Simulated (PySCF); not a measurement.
# [Bi(BH4)2]+: forces at shaken geometries

Aim: move all atoms of relaxed [Bi(BH4)2]+ at random and read energies and forces. The structure is generated, not taken from experiment.

Method: PBE, Bi def2-SVP with ECP60, B def2-SVP, H def2-SVP; scalar-relativistic core potentials, no spin–orbit coupling; program: PySCF 2.14.0.

2 further runs of the same task are left out: 2 for a known fault of the program.

### Step 1. The starting structure

11 atoms, charge 1, spin multiplicity 1.

Bond lengths: Bi1–B2 2.414 Å, Bi1–H4 2.111 Å, Bi1–H6 2.126 Å, Bi1–B7 2.414 Å, Bi1–H9 2.111 Å, Bi1–H11 2.126 Å, B2–H3 1.219 Å, B2–H4 1.310 Å, B2–H5 1.216 Å, B2–H6 1.306 Å, B7–H8 1.219 Å, B7–H9 1.310 Å, B7–H10 1.216 Å, B7–H11 1.306 Å. Angles: B2–Bi1–H4 32.8°, B2–Bi1–H6 32.7°, B2–Bi1–B7 115.4°, B2–Bi1–H9 99.1°, B2–Bi1–H11 101.6°, H4–Bi1–H6 60.2°, H4–Bi1–B7 99.1°, H4–Bi1–H9 100.5°, H4–Bi1–H11 74.3°, H6–Bi1–B7 101.6°, H6–Bi1–H9 74.3°, H6–Bi1–H11 106.2°, B7–Bi1–H9 32.8°, B7–Bi1–H11 32.7°, H9–Bi1–H11 60.2°, Bi1–B2–H3 139.8°, Bi1–B2–H4 60.8°, Bi1–B2–H5 95.9° and more.

Coordinates:

```xyz
11
charge 1, multiplicity 1
Bi    0.0000    0.0000   -0.4781
B     2.0398   -0.0703    0.8116
H     2.4059   -0.0729    1.9741
H     1.2103   -1.0820    0.8718
H     2.7886   -0.1491   -0.1437
H     1.3472    1.0371    0.7980
B    -2.0398    0.0703    0.8116
H    -2.4059    0.0729    1.9741
H    -1.2103    1.0820    0.8718
H    -2.7886    0.1491   -0.1437
H    -1.3472   -1.0371    0.7980
```

Formal oxidation states: Bi +3. 

Its energy there is -268.657417 Eh.

### Step 2. Atoms moved at random, σ = 0.1 Å

The input, run.py (the lines that set the calculation):

```python
mol = gto.M(atom='''
Bi     0.09217    -0.04010    -0.47681
B      1.93089    -0.10130     0.83622
H      2.38318    -0.03889     1.98960
H      1.29054    -1.18818     0.84510
H      2.80883    -0.27721    -0.13694
H      1.25246     1.12945     0.75369
B     -1.99684     0.10045     0.76771
H     -2.45320     0.12552     1.97565
H     -1.23861     1.23497     0.87734
H     -2.71011     0.03505    -0.09055
H     -1.35930    -0.97976     0.80448''',
    basis={'Bi': 'def2-SVP', 'B': 'def2-SVP', 'H': 'def2-SVP'},
    ecp={'Bi': 'def2-SVP'},
    charge=1, spin=0)
mf = dft.RKS(mol, xc='PBE')
mf.grids.atom_grid = (50, 194)
mf = mf.density_fit()  # fitting sets: Bi def2-universal-JKFIT, B def2-universal-JKFIT, H def2-universal-JKFIT
mf.conv_tol = 1e-08; mf.max_cycle = 55
mf.kernel(dm0)  # dm0: the density of the relaxed state
```

Started as:

```sh
$ OMP_NUM_THREADS=2 python run.py
```

Output:

```text
init E= -268.587226348864
  HOMO = -0.486456654169039  LUMO = -0.371411022222759  gap/eV = 3.13055
cycle= 1 E= -268.629192843936  delta_E= -0.042  |g|= 0.0782  |ddm|= 0.368
  HOMO = -0.451906798665759  LUMO = -0.352324879782541  gap/eV = 2.70976
cycle= 2 E= -268.627546779327  delta_E= 0.00165  |g|=  0.1  |ddm|= 0.287
  HOMO = -0.460710939739946  LUMO = -0.350551223290746  gap/eV = 2.99760
cycle= 3 E= -268.631475186353  delta_E= -0.00393  |g|= 0.0287  |ddm|= 0.176
  HOMO = -0.460211252602349  LUMO = -0.352631112943468  gap/eV = 2.92740
cycle= 4 E= -268.63183449423  delta_E= -0.000359  |g|= 0.0049  |ddm|= 0.0525
  HOMO = -0.460648014944521  LUMO = -0.352457513881301  gap/eV = 2.94401
cycle= 5 E= -268.631844548518  delta_E= -1.01e-05  |g|= 0.00175  |ddm|= 0.00979
  HOMO = -0.460622945857435  LUMO = -0.352460464479877  gap/eV = 2.94325
cycle= 6 E= -268.631845768773  delta_E= -1.22e-06  |g|= 0.00061  |ddm|= 0.00305
  HOMO = -0.460625669249866  LUMO = -0.352497544466408  gap/eV = 2.94232
cycle= 7 E= -268.631845927785  delta_E= -1.59e-07  |g|= 0.000128  |ddm|= 0.00105
  HOMO = -0.460624598874485  LUMO = -0.352497912742976  gap/eV = 2.94228
cycle= 8 E= -268.631845934538  delta_E= -6.75e-09  |g|= 3e-05  |ddm|= 0.000234
  HOMO = -0.460624786814488  LUMO = -0.352492851901283  gap/eV = 2.94242
Extra cycle  E= -268.631845933862  delta_E= 6.76e-10  |g|= 4.8e-05  |ddm|= 0.000124
converged SCF energy = -268.631845933862
```

Run time: 2.9 s. Hardware: 2 threads of Arm Neoverse V2, shared host.

Result: E = -268.631846 Eh (+0.696 eV from the relaxed state), HOMO -12.53 eV, LUMO -9.59 eV, Mulliken charge on Bi1 +0.82 e, largest force component 3.168 eV/Å. 

```csv
atom,Fx,Fy,Fz (eV/Å)
Bi1,-1.650,0.132,-0.886
B2,2.854,0.752,-0.130
H3,-0.279,0.028,-0.423
H4,-0.658,-0.035,0.279
H5,-1.167,0.589,1.150
H6,0.642,-1.248,0.269
B7,1.166,1.253,3.168
H8,0.569,-0.017,-1.100
H9,-0.325,-1.095,-0.362
H10,-1.741,0.137,-2.217
H11,0.590,-0.496,0.252
```

### Step 3. Atoms moved at random, σ = 0.1 Å

The input, run.py (the lines that set the calculation):

```python
mol = gto.M(atom='''
Bi     0.04050    -0.04429    -0.49726
B      2.09438    -0.06845     0.69704
H      2.43411    -0.33708     2.04985
H      1.30608    -1.12324     0.95739
H      2.79229    -0.21116    -0.23793
H      1.30641     1.07620     0.70544
B     -2.19249    -0.00892     0.80854
H     -2.49603     0.29249     2.03337
H     -1.17478     1.05425     0.90760
H     -2.78212     0.32467    -0.09394
H     -1.32836    -0.95447     0.81540''',
    basis={'Bi': 'def2-SVP', 'B': 'def2-SVP', 'H': 'def2-SVP'},
    ecp={'Bi': 'def2-SVP'},
    charge=1, spin=0)
mf = dft.RKS(mol, xc='PBE')
mf.grids.atom_grid = (50, 194)
mf = mf.density_fit()  # fitting sets: Bi def2-universal-JKFIT, B def2-universal-JKFIT, H def2-universal-JKFIT
mf.conv_tol = 1e-08; mf.max_cycle = 55
mf.kernel(dm0)  # dm0: the density of the relaxed state
```

Started as:

```sh
$ OMP_NUM_THREADS=2 python run.py
```

Output:

```text
init E= -268.463184992706
  HOMO = -0.513374247957995  LUMO = -0.401463001898702  gap/eV = 3.04526
cycle= 1 E= -268.610767358284  delta_E= -0.148  |g|= 0.131  |ddm|= 0.527
  HOMO = -0.43946219729009  LUMO = -0.339715163486793  gap/eV = 2.71426
cycle= 2 E= -268.605580199253  delta_E= 0.00519  |g|= 0.167  |ddm|= 0.523
  HOMO = -0.452437925795282  LUMO = -0.342020875110639  gap/eV = 3.00460
cycle= 3 E= -268.617205492285  delta_E= -0.0116  |g|= 0.0508  |ddm|= 0.302
  HOMO = -0.453356954462281  LUMO = -0.345892708517821  gap/eV = 2.92425
cycle= 4 E= -268.618375237078  delta_E= -0.00117  |g|= 0.00683  |ddm|= 0.0878
  HOMO = -0.454176798621384  LUMO = -0.346481341434488  gap/eV = 2.93054
cycle= 5 E= -268.618390752112  delta_E= -1.55e-05  |g|= 0.00345  |ddm|= 0.0152
  HOMO = -0.454240426880964  LUMO = -0.346406179538985  gap/eV = 2.93432
cycle= 6 E= -268.618395246732  delta_E= -4.49e-06  |g|= 0.00121  |ddm|= 0.00671
  HOMO = -0.454176272610683  LUMO = -0.346438987946738  gap/eV = 2.93168
cycle= 7 E= -268.618395868051  delta_E= -6.21e-07  |g|= 0.000379  |ddm|= 0.00219
  HOMO = -0.454182384569169  LUMO = -0.346431163997395  gap/eV = 2.93206
cycle= 8 E= -268.618395934105  delta_E= -6.61e-08  |g|= 7.21e-05  |ddm|= 0.000676
  HOMO = -0.454181636778818  LUMO = -0.346427576235983  gap/eV = 2.93214
cycle= 9 E= -268.618395936518  delta_E= -2.41e-09  |g|= 9.96e-06  |ddm|= 0.000131
  HOMO = -0.454181058353698  LUMO = -0.34642672556038  gap/eV = 2.93214
Extra cycle  E= -268.618395936499  delta_E= 1.87e-11  |g|= 1.14e-05  |ddm|= 3.38e-05
converged SCF energy = -268.618395936499
```

Run time: 3 s. Hardware: 2 threads of Arm Neoverse V2, shared host.

Read off: E = -268.618396 Eh (+1.062 eV from the relaxed state), HOMO -12.36 eV, LUMO -9.43 eV, Mulliken charge on Bi1 +0.77 e, largest force component 3.618 eV/Å. 

```csv
atom,Fx,Fy,Fz (eV/Å)
Bi1,-1.101,0.288,0.204
B2,-0.813,-0.299,3.618
H3,-0.406,0.838,-2.473
H4,-0.038,0.568,-0.396
H5,0.651,-0.035,-0.694
H6,1.093,-0.791,0.295
B7,2.396,1.384,3.117
H8,0.344,-0.675,-1.271
H9,-0.261,-0.561,-0.444
H10,-1.385,0.111,-2.009
H11,-0.479,-0.828,0.054
```

### Step 4. Atoms moved at random, σ = 0.1 Å

The input, run.py (the lines that set the calculation):

```python
mol = gto.M(atom='''
Bi    -0.04966    -0.04167    -0.52179
B      1.97808    -0.06323     0.57042
H      2.42002    -0.05916     1.81320
H      1.22924    -1.02873     0.88305
H      2.83116     0.04954    -0.20548
H      1.43122     1.02054     0.89232
B     -2.17073     0.08593     0.94166
H     -2.30967     0.01390     2.08454
H     -1.22788     1.01525     0.94824
H     -2.89591     0.15919    -0.07132
H     -1.23587    -1.15155     0.81064''',
    basis={'Bi': 'def2-SVP', 'B': 'def2-SVP', 'H': 'def2-SVP'},
    ecp={'Bi': 'def2-SVP'},
    charge=1, spin=0)
mf = dft.RKS(mol, xc='PBE')
mf.grids.atom_grid = (50, 194)
mf = mf.density_fit()  # fitting sets: Bi def2-universal-JKFIT, B def2-universal-JKFIT, H def2-universal-JKFIT
mf.conv_tol = 1e-08; mf.max_cycle = 55
mf.kernel(dm0)  # dm0: the density of the relaxed state
```

Started as:

```sh
$ OMP_NUM_THREADS=2 python run.py
```

Output:

```text
init E= -268.517555367712
  HOMO = -0.505626928802164  LUMO = -0.39574194597433  gap/eV = 2.99012
cycle= 1 E= -268.625943374797  delta_E= -0.108  |g|= 0.125  |ddm|= 0.588
  HOMO = -0.45552115673379  LUMO = -0.332753631973795  gap/eV = 3.34067
cycle= 2 E= -268.623315955227  delta_E= 0.00263  |g|= 0.149  |ddm|= 0.503
  HOMO = -0.461356480809841  LUMO = -0.34944330390688  gap/eV = 3.04531
cycle= 3 E= -268.632158169297  delta_E= -0.00884  |g|= 0.0389  |ddm|= 0.29
  HOMO = -0.463195020828684  LUMO = -0.348453500761711  gap/eV = 3.12228
cycle= 4 E= -268.63280788894  delta_E= -0.00065  |g|= 0.00651  |ddm|= 0.065
  HOMO = -0.463626436675701  LUMO = -0.348906145701775  gap/eV = 3.12170
cycle= 5 E= -268.63282517992  delta_E= -1.73e-05  |g|= 0.0024  |ddm|= 0.013
  HOMO = -0.463530854798218  LUMO = -0.348993708191072  gap/eV = 3.11671
cycle= 6 E= -268.6328275428  delta_E= -2.36e-06  |g|= 0.000903  |ddm|= 0.0048
  HOMO = -0.463590061560589  LUMO = -0.348984870645851  gap/eV = 3.11857
cycle= 7 E= -268.632827909316  delta_E= -3.67e-07  |g|= 0.000206  |ddm|= 0.00149
  HOMO = -0.463577347282489  LUMO = -0.348987393573536  gap/eV = 3.11815
cycle= 8 E= -268.632827926325  delta_E= -1.7e-08  |g|= 5.44e-05  |ddm|= 0.000375
  HOMO = -0.463577934794738  LUMO = -0.348984085983489  gap/eV = 3.11826
cycle= 9 E= -268.632827927573  delta_E= -1.25e-09  |g|= 9.24e-06  |ddm|= 0.000106
  HOMO = -0.463577137741069  LUMO = -0.348985181502125  gap/eV = 3.11821
Extra cycle  E= -268.632827927514  delta_E= 5.93e-11  |g|= 1.39e-05  |ddm|= 4.03e-05
converged SCF energy = -268.632827927514
```

Run time: 3 s. Hardware: 2 threads of Arm Neoverse V2, shared host.

Read off: E = -268.632828 Eh (+0.669 eV from the relaxed state), HOMO -12.61 eV, LUMO -9.50 eV, Mulliken charge on Bi1 +0.79 e, largest force component 3.155 eV/Å. 

```csv
atom,Fx,Fy,Fz (eV/Å)
Bi1,-1.069,0.214,0.154
B2,0.226,0.379,3.155
H3,-0.502,-0.136,-1.266
H4,0.391,-0.444,-0.013
H5,0.722,-0.316,-1.274
H6,-0.376,0.227,-0.115
B7,1.399,-0.533,-2.423
H8,-0.518,-0.211,1.562
H9,0.070,0.029,-0.320
H10,0.269,-0.194,0.806
H11,-0.613,0.987,-0.268
```

### Step 5. Results

| σ (Å) | energy rise (eV) | harmonic estimate −½ F·u (eV) | largest force component (eV/Å) |
| --- | --- | --- | --- |
| 0.1 | 0.696 | 0.688 | 3.17 |
| 0.1 | 1.062 | 0.975 | 3.62 |
| 0.1 | 0.669 | 0.556 | 3.16 |

Every displacement raises the energy. For a harmonic well the rise equals −½ F·u; the two differ by at most 17 % here (a move with σ = 0.1 Å), from anharmonicity, the grid and the small forces left at the relaxed point. The bases are small and lack diffuse functions. Spin–orbit coupling is left out.
